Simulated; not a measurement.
# TiMoS3: a trial structure relaxed, part 2 of 3

Aim: relax a trial structure of TiMoS3 and see where it ends.

DFT PBE, scalar-relativistic, plane waves, PAW. The steps go on from the part before.

**3. A loose first relaxation**

Contents of input.yaml:

```yaml
crystal:
  lattice:
    - [3.55366929, 0.0, 0.0]
    - [0.0, 3.55366929, 0.0]
    - [0.0, 0.0, 7.83653225]
  atoms:
    - { symbol: Ti, position: [0.5, 0.5, 0.5], spin: 1.0 }
    - { symbol: Mo, position: [0.0, 0.0, 0.0], spin: 1.0 }
    - { symbol: S, position: [0.5, 0.5, 0.0] }
    - { symbol: S, position: [0.5, 0.5, 0.72747438] }
    - { symbol: S, position: [0.5, 0.5, 0.27252562] }
basis:
  ecutwfc: 420
kpoints:
  mp_grid: { grid: [6, 6, 2] }
hamiltonian:
  xc: pbe
scf:
  occupations: { method: gaussian, width: 0.1 }
  lower_state_search: "off"
output:
  forces: true
  stress: true
  eigenvalues: true
  populations: true
magnetization:
  spin_polarized: true
relax:
  adjacent_minimum: "off"
  f_tol: 0.04
  max_steps: 70
  cell: { stress_tol: 0.4 }
```

Launch:

```console
$ dft run input.yaml --threads 1 --pin off --max-ram 2560MiB --backend cpu --events-out ev --progress --plain --runs-dir out
```

What it wrote:

```text
Warning: RAYON_NUM_THREADS=1 ignored (pool sized by the plan → 1); use --threads N
Engine: dft, x86_64-unknown-linux-gnu
Pseudopotentials: kind: paw
Pseudopotential: Ti, paw, valence charge 12, recommended cutoff 420 eV (normal), Ti.paw
Pseudopotential: Mo, paw, valence charge 14, recommended cutoff 420 eV (normal), Mo.paw
Pseudopotential: S, paw, valence charge 6, recommended cutoff 420 eV (normal), S.paw
Functional definition: PBE
  parameter kappa = 0.804
  parameter beta = 0.06672455060314922
  exchange = pbe_x(kappa = kappa, mu = beta*pi^2/3)
  correlation = pbe_c(beta = beta)
Crystal: 5 atoms, lattice volume = 98.964 Å³
Basis set: ecut = 420 eV, 1943 PW (Γ), exchange–correlation on 48×48×108 points (8 copies of the dense FFT grid, shifted against one another)
Bands: 28, of which v1, the nominal top of the filled ones, is band 22 counted from 1 (21 counted from 0)
Symmetry: 16 space group operations
Space group: P4/mmm (ITA 123), of the structure as read, at distance tolerance 4.6e-5 Å
Magnetic group: BNS 123.339 (UNI 999), of the structure as read, at distance tolerance 4.6e-5 Å
k-points: 20 of 72
Non-local potential: Ti, projectors of the file, l = 0: 3, l = 1: 2, l = 2: 3, l = 3: 1
Non-local potential: Mo, projectors of the file, l = 0: 3, l = 1: 2, l = 2: 2, l = 3: 1
Non-local potential: S, projectors of the file, l = 0: 2, l = 1: 2, l = 2: 2
PAW form: soft (Blöchl's): semilocal exchange-correlation on the pseudo side does not see the compensation charge
PAW one-centre angular grid: Ti, 590 points (default); XC on 64 Gauss nodes
PAW one-centre angular grid: Mo, 590 points (default); XC on 64 Gauss nodes
PAW one-centre angular grid: S, 110 points (default); XC on 64 Gauss nodes
Initial density: superposition of atomic densities (chi_scale 0.1, normalization cell, long waves kept (reshape's long-wave potential 0.51 eV rms))
Starting moments: Σ|m| = 2 μB on 2 of 5 sites
Initial wavefunctions: pseudopotential atomic-orbital guess
Functional: x = pbe(κ = 0.804, μ = 0.2195149727645171), c = pbe(β = 0.06672455060314922)
SCF iter   1: F=—  HF=-10182.845683 eV  |F-HF|=—  |Δ(HF+E_count)|=         —  Δρ=1.70e-1 (↑1.58e-1 ↓1.70e-1)  dr2=4.22e2  dr2_m=7.00e-1  M=0.486 μB ∫|m|=0.566 μB  β_m=0.30  ethr=3.10e-3  ⟨swp⟩=5.8  Hψ=4872  notcnv=0
preconditioner: auto → Kerker (q_TF=auto, 2.384 Å⁻¹)  [metal: Δε(μ)=0.033 eV  Ē_g=8.579 eV  σ=0.100 eV  W_gap=0.18  n_scr=16 (ndim 8)  ℏωp=19.8 eV  f_vac=0.000  D(μ)=2.89/eV (n_scr^D=16)]
spin=Collinear: Kerker preconditioning applied to the charge; magnetization (m = ρ↑ − ρ↓) channel mixes plain (no charge-response kernel on spin).
SCF iter   2: F=—  HF=-10157.157082 eV  |F-HF|=—  |Δ(HF+E_count)|=    2.57e1  Δρ=6.87e-2 (↑6.87e-2 ↓4.25e-2)  dr2=1.21e1  dr2_m=3.64e-1  M=1.268 μB ∫|m|=1.292 μB  β_m=0.30  ethr=3.10e-3  ⟨swp⟩=4.2  Hψ=3133  notcnv=0  defer=56
SCF iter   3: F=—  HF=-10154.747428 eV  |F-HF|=—  |Δ(HF+E_count)|=    2.41e0  Δρ=3.79e-2 (↑3.79e-2 ↓2.79e-2)  dr2=7.22e0  dr2_m=1.72e-1  M=1.554 μB ∫|m|=1.574 μB  β_m=0.30  ethr=3.10e-3  ⟨swp⟩=3.7  Hψ=2662  notcnv=0  defer=23
SCF iter   4: F=—  HF=-10153.764568 eV  |F-HF|=—  |Δ(HF+E_count)|=   9.83e-1  Δρ=2.96e-2 (↑2.45e-2 ↓2.96e-2)  dr2=4.53e0  dr2_m=8.10e-2  M=1.635 μB ∫|m|=1.710 μB  β_m=0.30  ethr=3.10e-3  ⟨swp⟩=4.0  Hψ=3023  notcnv=0  defer=23
SCF iter   5: F=—  HF=-10153.314508 eV  |F-HF|=—  |Δ(HF+E_count)|=   4.50e-1  Δρ=1.77e-2 (↑1.77e-2 ↓9.32e-3)  dr2=3.92e-1  dr2_m=1.15e-1  M=1.771 μB ∫|m|=1.813 μB  β_m=0.30  ethr=3.10e-3  ⟨swp⟩=3.0  Hψ=2529  notcnv=0  defer=21
SCF iter   6: F=—  HF=-10153.319761 eV  |F-HF|=—  |Δ(HF+E_count)|=   5.25e-3  Δρ=1.41e-2 (↑8.55e-3 ↓1.41e-2)  dr2=7.05e-1  dr2_m=7.93e-2  M=1.979 μB ∫|m|=2.006 μB  β_m=0.30  ethr=8.92e-4  ⟨swp⟩=2.8  Hψ=2078  notcnv=0  defer=22
SCF iter   7: F=—  HF=-10153.351349 eV  |F-HF|=—  |Δ(HF+E_count)|=   3.16e-2  Δρ=1.48e-2 (↑1.48e-2 ↓9.69e-3)  dr2=3.69e-1  dr2_m=8.92e-2  M=2.101 μB ∫|m|=2.125 μB  β_m=0.30  ethr=8.92e-4  ⟨swp⟩=2.1  Hψ=1532  notcnv=0  defer=26
SCF iter   8: F=—  HF=-10153.337377 eV  |F-HF|=—  |Δ(HF+E_count)|=   1.40e-2  Δρ=9.65e-3 (↑7.89e-3 ↓9.65e-3)  dr2=2.91e-2  dr2_m=6.81e-2  M=2.209 μB ∫|m|=2.248 μB  β_m=0.30  ethr=8.40e-4  ⟨swp⟩=2.4  Hψ=1673  notcnv=0  defer=24
SCF iter   9: F=—  HF=-10153.368084 eV  |F-HF|=—  |Δ(HF+E_count)|=   3.07e-2  Δρ=8.10e-3 (↑7.96e-3 ↓8.10e-3)  dr2=2.81e-3  dr2_m=5.75e-2  M=2.297 μB ∫|m|=2.346 μB  β_m=0.30  ethr=6.62e-5  ⟨swp⟩=2.1  Hψ=1612  notcnv=0  defer=22
SCF iter  10: F=—  HF=-10153.396365 eV  |F-HF|=—  |Δ(HF+E_count)|=   2.83e-2  Δρ=7.65e-3 (↑7.65e-3 ↓6.80e-3)  dr2=9.80e-3  dr2_m=4.63e-2  M=2.369 μB ∫|m|=2.428 μB  β_m=0.30  ethr=6.38e-6  ⟨swp⟩=2.7  Hψ=2169  notcnv=0  defer=18
SCF iter  11: F=—  HF=-10153.415951 eV  |F-HF|=—  |Δ(HF+E_count)|=   1.96e-2  Δρ=6.35e-3 (↑6.32e-3 ↓6.35e-3)  dr2=9.53e-4  dr2_m=3.60e-2  M=2.444 μB ∫|m|=2.507 μB  β_m=0.30  ethr=6.38e-6  ⟨swp⟩=2.2  Hψ=1891  notcnv=0  defer=18
SCF iter  12: F=—  HF=-10153.432629 eV  |F-HF|=—  |Δ(HF+E_count)|=   1.67e-2  Δρ=5.70e-3 (↑5.28e-3 ↓5.70e-3)  dr2=2.16e-3  dr2_m=2.71e-2  M=2.499 μB ∫|m|=2.568 μB  β_m=0.30  ethr=2.17e-6  ⟨swp⟩=2.7  Hψ=2081  notcnv=0  defer=18
SCF iter  13: F=—  HF=-10153.445083 eV  |F-HF|=—  |Δ(HF+E_count)|=   1.25e-2  Δρ=4.82e-3 (↑4.76e-3 ↓4.82e-3)  dr2=5.05e-4  dr2_m=2.06e-2  M=2.545 μB ∫|m|=2.620 μB  β_m=0.30  ethr=2.17e-6  ⟨swp⟩=2.4  Hψ=1865  notcnv=0  defer=18
Mixer restart at iter 13: flushing history
spin-set hold released at iteration 13 (site moments contracting): the magnetisation degrees of freedom join the quasi-Newton model from the next iteration; the mixer history was flushed
SCF iter  14: F=—  HF=-10153.454552 eV  |F-HF|=—  |Δ(HF+E_count)|=   9.47e-3  Δρ=4.31e-3 (↑4.31e-3 ↓4.08e-3)  dr2=6.70e-4  dr2_m=1.57e-2  M=2.585 μB ∫|m|=2.667 μB  β_m=0.40  ethr=1.15e-6  ⟨swp⟩=2.5  Hψ=1942  notcnv=0  defer=18
SCF iter  15: F=—  HF=-10153.476264 eV  |F-HF|=—  |Δ(HF+E_count)|=   2.17e-2  Δρ=2.69e-3 (↑1.85e-3 ↓2.69e-3)  dr2=8.64e-3  dr2_m=4.21e-3  M=2.731 μB ∫|m|=2.827 μB  β_m=0.59  ethr=1.15e-6  ⟨swp⟩=3.2  Hψ=2444  notcnv=0  defer=19
SCF iter  16: F=—  HF=-10153.485917 eV  |F-HF|=—  |Δ(HF+E_count)|=   9.65e-3  Δρ=2.81e-3 (↑2.81e-3 ↓1.46e-3)  dr2=3.47e-3  dr2_m=3.86e-3  M=2.923 μB ∫|m|=3.033 μB  β_m=0.79  ethr=1.15e-6  ⟨swp⟩=3.1  Hψ=2447  notcnv=0  defer=21
SCF iter  17: F=—  HF=-10153.492257 eV  |F-HF|=—  |Δ(HF+E_count)|=   6.34e-3  Δρ=1.61e-3 (↑1.61e-3 ↓5.76e-4)  dr2=1.86e-3  dr2_m=9.96e-4  M=3.012 μB ∫|m|=3.123 μB  β_m=0.90  ethr=1.15e-6  ⟨swp⟩=2.6  Hψ=2265  notcnv=0  defer=22
SCF iter  18: F=—  HF=-10153.492693 eV  |F-HF|=—  |Δ(HF+E_count)|=   4.36e-4  Δρ=8.68e-4 (↑5.83e-4 ↓8.68e-4)  dr2=2.04e-3  dr2_m=3.02e-4  M=3.076 μB ∫|m|=3.190 μB  β_m=0.77  ethr=1.15e-6  ⟨swp⟩=2.8  Hψ=2289  notcnv=0  defer=24
SCF iter  19: F=—  HF=-10153.493153 eV  |F-HF|=—  |Δ(HF+E_count)|=   4.60e-4  Δρ=1.12e-4 (↑1.07e-4 ↓1.12e-4)  dr2=2.60e-5  dr2_m=6.01e-6  M=3.043 μB ∫|m|=3.153 μB  β_m=0.88  ethr=1.15e-6  ⟨swp⟩=2.1  Hψ=2093  notcnv=0  defer=23
SCF iter  20: F=—  HF=-10153.493092 eV  |F-HF|=—  |Δ(HF+E_count)|=   6.07e-5  Δρ=7.09e-5 (↑7.09e-5 ↓4.11e-5)  dr2=3.48e-5  dr2_m=1.13e-6  M=3.043 μB ∫|m|=3.153 μB  β_m=0.88  ethr=5.90e-8  ⟨swp⟩=2.2  Hψ=1643  notcnv=0  defer=23
SCF iter  21: F=—  HF=-10153.493092 eV  |F-HF|=—  |Δ(HF+E_count)|=   4.69e-7  Δρ=4.09e-5 (↑3.73e-5 ↓4.09e-5)  dr2=6.89e-7  dr2_m=1.30e-6  M=3.049 μB ∫|m|=3.158 μB  β_m=0.94  ethr=5.90e-8  ⟨swp⟩=2.0  Hψ=1691  notcnv=0  defer=23
SCF iter  22: F=—  HF=-10153.493094 eV  |F-HF|=—  |Δ(HF+E_count)|=   2.15e-6  Δρ=2.67e-5 (↑1.35e-5 ↓2.67e-5)  dr2=4.50e-6  dr2_m=9.86e-8  M=3.047 μB ∫|m|=3.156 μB  β_m=0.94  ethr=1.57e-9  ⟨swp⟩=2.5  Hψ=2069  notcnv=0  defer=23
SCF iter  23: F=—  HF=-10153.493094 eV  |F-HF|=—  |Δ(HF+E_count)|=   3.22e-7  Δρ=5.68e-6 (↑5.68e-6 ↓2.33e-6)  dr2=1.76e-7  dr2_m=7.74e-9  M=3.048 μB ∫|m|=3.157 μB  β_m=0.97  ethr=1.57e-9  ⟨swp⟩=2.1  Hψ=1978  notcnv=0  defer=23
iter 24 did not close the SCF: its close was put off until two iterations running show no level that it waits for move by more than its bar (scf_convergence_deferred on its scf_iter line)
SCF iter  24: F=-10153.493094 eV  HF=-10153.493094 eV  |F-HF|=1.29e-8  |Δ(HF+E_count)|=  2.67e-10  Δρ=2.86e-6 (↑1.45e-6 ↓2.86e-6)  dr2=2.08e-8  dr2_m=3.15e-9  M=3.048 μB ∫|m|=3.157 μB  β_m=0.99  ethr=2.27e-10  ⟨swp⟩=7.1  Hψ=4336  notcnv=0
iter 25 did not close the SCF: its close was put off until two iterations running show no level that it waits for move by more than its bar (scf_convergence_deferred on its scf_iter line)
SCF iter  25: F=-10153.493094 eV  HF=-10153.493094 eV  |F-HF|=3.09e-10  |Δ(HF+E_count)|=   8.98e-9  Δρ=3.97e-7 (↑3.97e-7 ↓2.64e-7)  dr2=7.20e-10  dr2_m=3.00e-11  M=3.048 μB ∫|m|=3.157 μB  β_m=0.99  ethr=4.74e-11  ⟨swp⟩=1.7  Hψ=3420  notcnv=0
SCF iter  26: F=-10153.493094 eV  HF=-10153.493094 eV  |F-HF|=6.62e-10  |Δ(HF+E_count)|=  2.38e-10  Δρ=3.49e-7 (↑3.49e-7 ↓1.67e-7)  dr2=7.34e-10  dr2_m=1.60e-11  M=3.048 μB ∫|m|=3.157 μB  ethr=1.64e-12  ⟨swp⟩=1.0  Hψ=2745  notcnv=0
SCF 1 converged in 26 iterations: F = -10153.493094 eV  dr2 = 7.34e-10
relax step   1: F+E_penalty+E_count = -10153.49309441 eV  Δ(F+E_penalty+E_count) = +0.000e0 eV  max|allowed force component| = 1.182e1 eV/Å  Δτ_max = 0.0000 Å  P = +31.044 GPa  Ω = 98.964 Å³  (26 SCF iters, dr2 threshold 1.00e-7 eV, accepted)
[... from here on, the SCF cycles and remarks between the steps are left out ...]
relax step   2: F+E_penalty+E_count = -10157.14274954 eV  Δ(F+E_penalty+E_count) = -3.650e0 eV  max|allowed force component| = 2.989e0 eV/Å  Δτ_max = 0.1067 Å  P = +15.036 GPa  Ω = 103.405 Å³  energy of the carried Pulay correction = -6.239e-4 eV  (12 SCF iters, dr2 threshold 5.00e-7 eV, accepted)
relax step   3: F+E_penalty+E_count = -10158.24720333 eV  Δ(F+E_penalty+E_count) = -1.104e0 eV  max|allowed force component| = 1.151e0 eV/Å  Δτ_max = 0.0193 Å  P = +7.167 GPa  Ω = 107.686 Å³  energy of the carried Pulay correction = -1.200e-3 eV  (21 SCF iters, dr2 threshold 5.00e-7 eV, accepted)
relax step   4: F+E_penalty+E_count = -10158.59899342 eV  Δ(F+E_penalty+E_count) = -3.518e-1 eV  max|allowed force component| = 2.009e-1 eV/Å  Δτ_max = 0.0098 Å  P = +1.634 GPa  Ω = 112.510 Å³  energy of the carried Pulay correction = -1.822e-3 eV  (11 SCF iters, dr2 threshold 5.00e-7 eV, accepted)
relax step   5: F+E_penalty+E_count = -10158.63088953 eV  Δ(F+E_penalty+E_count) = -3.190e-2 eV  max|allowed force component| = 2.210e-2 eV/Å  Δτ_max = 0.0001 Å  P = +0.325 GPa  Ω = 113.525 Å³  energy of the carried Pulay correction = -1.949e-3 eV  (10 SCF iters, dr2 threshold 5.00e-7 eV, accepted)
relax step   6: F+E_penalty+E_count = -10158.64095967 eV  Δ(F+E_penalty+E_count) = -1.007e-2 eV  max|allowed force component| = 1.470e-1 eV/Å  Δτ_max = 0.0151 Å  P = +0.020 GPa  Ω = 113.648 Å³  energy of the carried Pulay correction = -1.964e-3 eV  (11 SCF iters, dr2 threshold 5.00e-7 eV, accepted)
relax step   7: F+E_penalty+E_count = -10158.65545724 eV  Δ(F+E_penalty+E_count) = -1.450e-2 eV  max|allowed force component| = 4.162e-1 eV/Å  Δτ_max = 0.0071 Å  P = -0.173 GPa  Ω = 113.123 Å³  energy of the carried Pulay correction = -1.898e-3 eV  (11 SCF iters, dr2 threshold 5.00e-7 eV, accepted)
relax step   8: F+E_penalty+E_count = -10158.71922320 eV  Δ(F+E_penalty+E_count) = -6.377e-2 eV  max|allowed force component| = 6.351e-1 eV/Å  Δτ_max = 0.0176 Å  P = -0.937 GPa  Ω = 111.899 Å³  energy of the carried Pulay correction = -1.744e-3 eV  (16 SCF iters, dr2 threshold 5.00e-7 eV, accepted)
relax step   9: F+E_penalty+E_count = -10158.85673330 eV  Δ(F+E_penalty+E_count) = -1.375e-1 eV  max|allowed force component| = 2.349e-1 eV/Å  Δτ_max = 0.0662 Å  P = +0.884 GPa  Ω = 108.896 Å³  energy of the carried Pulay correction = -1.359e-3 eV  (11 SCF iters, dr2 threshold 5.00e-7 eV, accepted)
relax step  10: F+E_penalty+E_count = -10158.95280000 eV  Δ(F+E_penalty+E_count) = -9.607e-2 eV  max|allowed force component| = 3.008e-1 eV/Å  Δτ_max = 0.0566 Å  P = +0.545 GPa  Ω = 111.063 Å³  energy of the carried Pulay correction = -1.638e-3 eV  (11 SCF iters, dr2 threshold 5.00e-7 eV, accepted)
relax step  11: F+E_penalty+E_count = -10159.07832419 eV  Δ(F+E_penalty+E_count) = -1.255e-1 eV  max|allowed force component| = 1.812e-1 eV/Å  Δτ_max = 0.0844 Å  P = +1.015 GPa  Ω = 113.292 Å³  energy of the carried Pulay correction = -1.920e-3 eV  (12 SCF iters, dr2 threshold 5.00e-7 eV, accepted)
relax step  12: F+E_penalty+E_count = -10159.06605744 eV  Δ(F+E_penalty+E_count) = +1.227e-2 eV  max|allowed force component| = 1.913e-1 eV/Å  Δτ_max = 0.0424 Å  P = -1.566 GPa  Ω = 117.130 Å³  energy of the carried Pulay correction = -2.391e-3 eV  (13 SCF iters, dr2 threshold 5.00e-7 eV, rejected (line search))
relax step  13: F+E_penalty+E_count = -10159.09267222 eV  Δ(F+E_penalty+E_count) = -1.435e-2 eV  max|allowed force component| = 7.666e-3 eV/Å  Δτ_max = 0.0171 Å  P = -0.012 GPa  Ω = 114.569 Å³  energy of the carried Pulay correction = -2.078e-3 eV  (14 SCF iters, accepted)
relax step  14: F+E_penalty+E_count = -10159.34317095 eV  Δ(F+E_penalty+E_count) = -2.505e-1 eV  max|allowed force component| = 2.486e-2 eV/Å  Δτ_max = 0.0000 Å  P = +2.279 GPa  Ω = 114.569 Å³  stress off target by 5.97e0 GPa  SCF on the basis re-selected at this cell (its energy is not comparable with the rows above)  (10 SCF iters)
relax step  15: F+E_penalty+E_count = -10159.41408805 eV  Δ(F+E_penalty+E_count) = -7.092e-2 eV  max|allowed force component| = 1.952e-2 eV/Å  Δτ_max = 0.0278 Å  P = +1.694 GPa  Ω = 117.033 Å³  energy of the carried Pulay correction = -1.849e-4 eV  (11 SCF iters, dr2 threshold 5.00e-7 eV, accepted)
relax step  16: F+E_penalty+E_count = -10159.49806483 eV  Δ(F+E_penalty+E_count) = -8.398e-2 eV  max|allowed force component| = 5.068e-2 eV/Å  Δτ_max = 0.0375 Å  P = +1.262 GPa  Ω = 119.839 Å³  energy of the carried Pulay correction = -4.610e-4 eV  (11 SCF iters, dr2 threshold 5.00e-7 eV, accepted)
relax step  17: F+E_penalty+E_count = -10159.56250793 eV  Δ(F+E_penalty+E_count) = -6.444e-2 eV  max|allowed force component| = 2.982e-3 eV/Å  Δτ_max = 0.0546 Å  P = +0.579 GPa  Ω = 124.300 Å³  energy of the carried Pulay correction = -1.106e-3 eV  (18 SCF iters, dr2 threshold 5.00e-7 eV, accepted)
relax step  18: F+E_penalty+E_count = -10159.57795678 eV  Δ(F+E_penalty+E_count) = -1.545e-2 eV  max|allowed force component| = 4.832e-3 eV/Å  Δτ_max = 0.0371 Å  P = +0.125 GPa  Ω = 127.749 Å³  energy of the carried Pulay correction = -1.644e-3 eV  (13 SCF iters, dr2 threshold 5.00e-7 eV, accepted)
relax step  19: F+E_penalty+E_count = -10159.58277208 eV  Δ(F+E_penalty+E_count) = -4.815e-3 eV  max|allowed force component| = 7.218e-4 eV/Å  Δτ_max = 0.0000 Å  P = +0.186 GPa  Ω = 127.749 Å³  stress off target by 4.48e-1 GPa  SCF on the basis re-selected at this cell (its energy is not comparable with the rows above)  (8 SCF iters)
relax step  20: F+E_penalty+E_count = -10159.58527281 eV  Δ(F+E_penalty+E_count) = -2.501e-3 eV  max|allowed force component| = 1.888e-2 eV/Å  Δτ_max = 0.0194 Å  P = -0.008 GPa  Ω = 129.642 Å³  energy of the carried Pulay correction = -1.283e-4 eV  (11 SCF iters, dr2 threshold 5.00e-7 eV, accepted)
relax step  21: F+E_penalty+E_count = -10159.58539531 eV  Δ(F+E_penalty+E_count) = -1.225e-4 eV  max|allowed force component| = 1.868e-2 eV/Å  Δτ_max = 0.0000 Å  P = -0.010 GPa  Ω = 129.642 Å³  stress off target by 5.69e-2 GPa  SCF on the basis re-selected at this cell (its energy is not comparable with the rows above)  (5 SCF iters)
basis re-selected at this cell: Δ(F+E_penalty+E_count) = -1.225e-4 eV, ΔP = -0.002 GPa vs the last step (what re-selecting the basis moved, of the pressure what is left beyond the Pulay correction that the steps carried, after the strain that the cell walked since its last selection, with what the two solves' SCF thresholds leave and, on support functions, any second-order correction that the steps lacked; it is no measure of the basis error at this ecutwfc). This SCF's stress stands 5.69e-2 GPa from its target on what of the cell is left free (relax.cell.stress_tol is 4.00e-1 GPa) and its largest allowed force component is 1.87e-2 eV/Å (relax.f_tol is 4.00e-2 eV/Å): within both. The SCF that opened basis_selection 3 on the relax_step rows held site moments apart from the step before it or from the last such SCF, and the relaxation stands in the state that it held: that need not be the state that the run set out in. Its row bears moments_apart
SCF converged after 5 iterations
Magnetization: 2.2420 μB (23.1210 up, 20.8790 down)
Absolute magnetization: 2.2815 μB (∫|ρ↑−ρ↓|, with the PAW one-centre terms)
Spin contamination: 0.0275 ħ² per cell (⟨S²⟩ above its minimum at these occupations)
Per-site moments (μB) at R_I (Å): [(0.03291924721170776, 0.9039066150886498), (1.381908735845452, 0.9743725893995714), (1.692392472443505e-5, 0.9743725893995714), (0.004529924948043332, 0.9039066150886498), (0.004529924948043252, 0.9039066150886507)]
Free energy (F): -10159.585395 eV
Harris-Foulkes:  -10159.585395 eV  (|F-HF|=2.60e-8)
Internal energy: -10159.570053 eV  (E = F + TS)
E sigma→0 (E₀):  -10159.577724 eV
Entropy (-TS):   -0.015342 eV (-3.068 meV/atom)
Fermi energy:    5.732686 eV
--- Per-component energies (eV) ---
  E_band       = -531.015113
  E_kinetic    = 1029.145998
  E_local      = -3795.995641  (includes V_loc(G=0)·N_el)
  E_nonlocal   = 240.092754
  E_hartree    = 1466.062275
  E_xc         = -566.683610
  E_vxc        = -605.539752  (∫ρ·V_xc dr)
  E_paw        = -6050.808893  (= ΣΔE_a)
  E_vpaw       = -330.842937  (= ΣTr[D̂ρ^β])
  E_aug_tail   = 0.000169  (compensation charges beyond the density's cutoff)
  E_ewald      = -2481.383104
  E_smearing   = -0.015342  (= −TS)
  E_closure    = -0.000000  (closes the sum)
  Σ components = -10159.585395   (vs F -10159.585395, Δ=0.00e0)
--- Forces (eV/Å), atoms counted from 1 ---
  atom   1  Ti     0.00000000     0.00000000     0.00000000
  atom   2  Mo     0.00000000    -0.00000000     0.00000000
  atom   3  S      0.00000000    -0.00000000     0.00000000
  atom   4  S      0.00000000     0.00000000    -0.01868184
  atom   5  S      0.00000000     0.00000000     0.01868184
  max |Σ_I F_I| component: 4.89e-29 eV/Å
--- Stress (GPa, compression-positive) ---
        0.013620       0.000000       0.000000
        0.000000       0.013620       0.000000
        0.000000       0.000000      -0.056858
  P = ⅓ Tr σ = -0.0099 GPa (-0.099 kbar)
--- Band table (eV; the first three rows and the last of 40) ---
  k-point 0 ↑: bands = ["-56.2605", "-51.3629", "-30.4451", "-30.4451", "-30.3679", "-27.7092", "-27.7092", "-27.4254", "-9.4969", "-6.4955", "-6.0845", "1.2145", "1.5327", "2.0028", "2.8972", "2.8972", "3.7480", "4.0173", "4.1452", "4.4086", "4.8055", "4.8055", "5.1308", "5.1308", "5.4991", "6.0366", "6.0366", "7.4980"]
[... 3 lines left out ...]
--- Relaxed structure (18 steps of the walk, 17 accepted, 3 SCFs on fresh bases) ---
  F+E_penalty+E_count = -10159.58539531 eV   max|allowed force component| = 1.868e-2 eV/Å   (the final SCF, on the basis selected at the relaxed cell)
  cell:  # Å, volume = 129.6424 Å³
    - [3.3405355896568847, -4.161507785166839e-34, 0.0]
    - [-4.161507785166839e-34, 3.3405355896568847, 0.0]
    - [0.0, 0.0, 11.617558139953074]
  atoms:
    - { symbol: Ti, position: [0.49999999999999994, 0.49999999999999994, 0.49999999999999994] }
    - { symbol: Mo, position: [2.249723180856973e-35, 1.5911833063334913e-35, -8.854546478650972e-20] }
    - { symbol: S, position: [0.49999999999999994, 0.49999999999999994, -8.854546478650972e-20] }
    - { symbol: S, position: [0.49999999999999994, 0.49999999999999994, 0.6886187043312806] }
    - { symbol: S, position: [0.49999999999999994, 0.49999999999999994, 0.311381295668719] }
--- Löwdin populations: 5 sites ---
  site symbol       q [e]    m [muB]
     0     Ti     11.4238     0.0592
     1     Mo     13.6289     2.1549
     2      S      6.0380    -0.0076
     3      S      6.3246     0.0029
     4      S      6.3246     0.0029
  spilling = 0.005910 (of n_electrons = 44.000000)
```

Run time: 2 min. Hardware: 1 thread of Intel Xeon 6975P-C (Granite Rapids), shared host; peak memory 0.54 GiB.

Relaxation path:

| step | E - E(step 1) (eV/cell) | largest force component (eV/Å) | pressure (GPa) | volume (Å³) |
| --- | --- | --- | --- | --- |
| 1 | 0.0000 | 11.8155 | 31.04 | 98.96 |
| 2 | -3.6497 | 2.9886 | 15.04 | 103.40 |
| 3 | -4.7541 | 1.1507 | 7.17 | 107.69 |
| 4 | -5.1059 | 0.2009 | 1.63 | 112.51 |
| 5 | -5.1378 | 0.0221 | 0.32 | 113.53 |
| 6 | -5.1479 | 0.1470 | 0.02 | 113.65 |
| 7 | -5.1624 | 0.4162 | -0.17 | 113.12 |
| 8 | -5.2261 | 0.6351 | -0.94 | 111.90 |
| 9 | -5.3636 | 0.2349 | 0.88 | 108.90 |
| 10 | -5.4597 | 0.3008 | 0.54 | 111.06 |
| 11 | -5.5852 | 0.1812 | 1.01 | 113.29 |
| 12 | -5.5730 | 0.1913 | -1.57 | 117.13 |
| 13 | -5.5996 | 0.0077 | -0.01 | 114.57 |
| 14 | -5.8501 | 0.0249 | 2.28 | 114.57 |
| 15 | -5.9210 | 0.0195 | 1.69 | 117.03 |
| 16 | -6.0050 | 0.0507 | 1.26 | 119.84 |
| 17 | -6.0694 | 0.0030 | 0.58 | 124.30 |
| 18 | -6.0849 | 0.0048 | 0.13 | 127.75 |
| 19 | -6.0897 | 0.0007 | 0.19 | 127.75 |
| 20 | -6.0922 | 0.0189 | -0.01 | 129.64 |
| 21 | -6.0923 | 0.0187 | -0.01 | 129.64 |

Step 1 is the start. Steps 14, 19, 21 each repeat the geometry before them on a plane-wave basis chosen anew, so the energy can jump there without any move. Step 12 was tried and not accepted.

|  | before | after | change |
| --- | --- | --- | --- |
| a (Å) | 3.554 | 3.341 | -6.0 % |
| b (Å) | 3.554 | 3.341 | -6.0 % |
| c (Å) | 7.837 | 11.618 | +48.2 % |
| volume (Å³/atom) | 19.79 | 25.93 | +31.0 % |
| shortest distance (Å) | 1.783 | 2.191 | +22.9 % |
| space group (0.01 Å) | P4/mmm | P4/mmm | same |

The end holds layers, chains or molecules that no bond joins, and this functional has no dispersion term, so the space between them comes out too large.

Forces and stress were held to the start's 16 operations: a distortion of lower symmetry was not tested.

By site:

```
atom  moment in the atom's sphere (μB)  Löwdin electrons
 Ti1                              0.03             11.42
 Mo2                              1.38             13.63
  S3                              0.00              6.04
  S4                              0.00              6.32
  S5                              0.00              6.32
```

The Löwdin counts miss 0.26 of the 44 electrons, which the atomic orbitals do not span, so they are no charges.

(Part 2 of 3 ends here.)
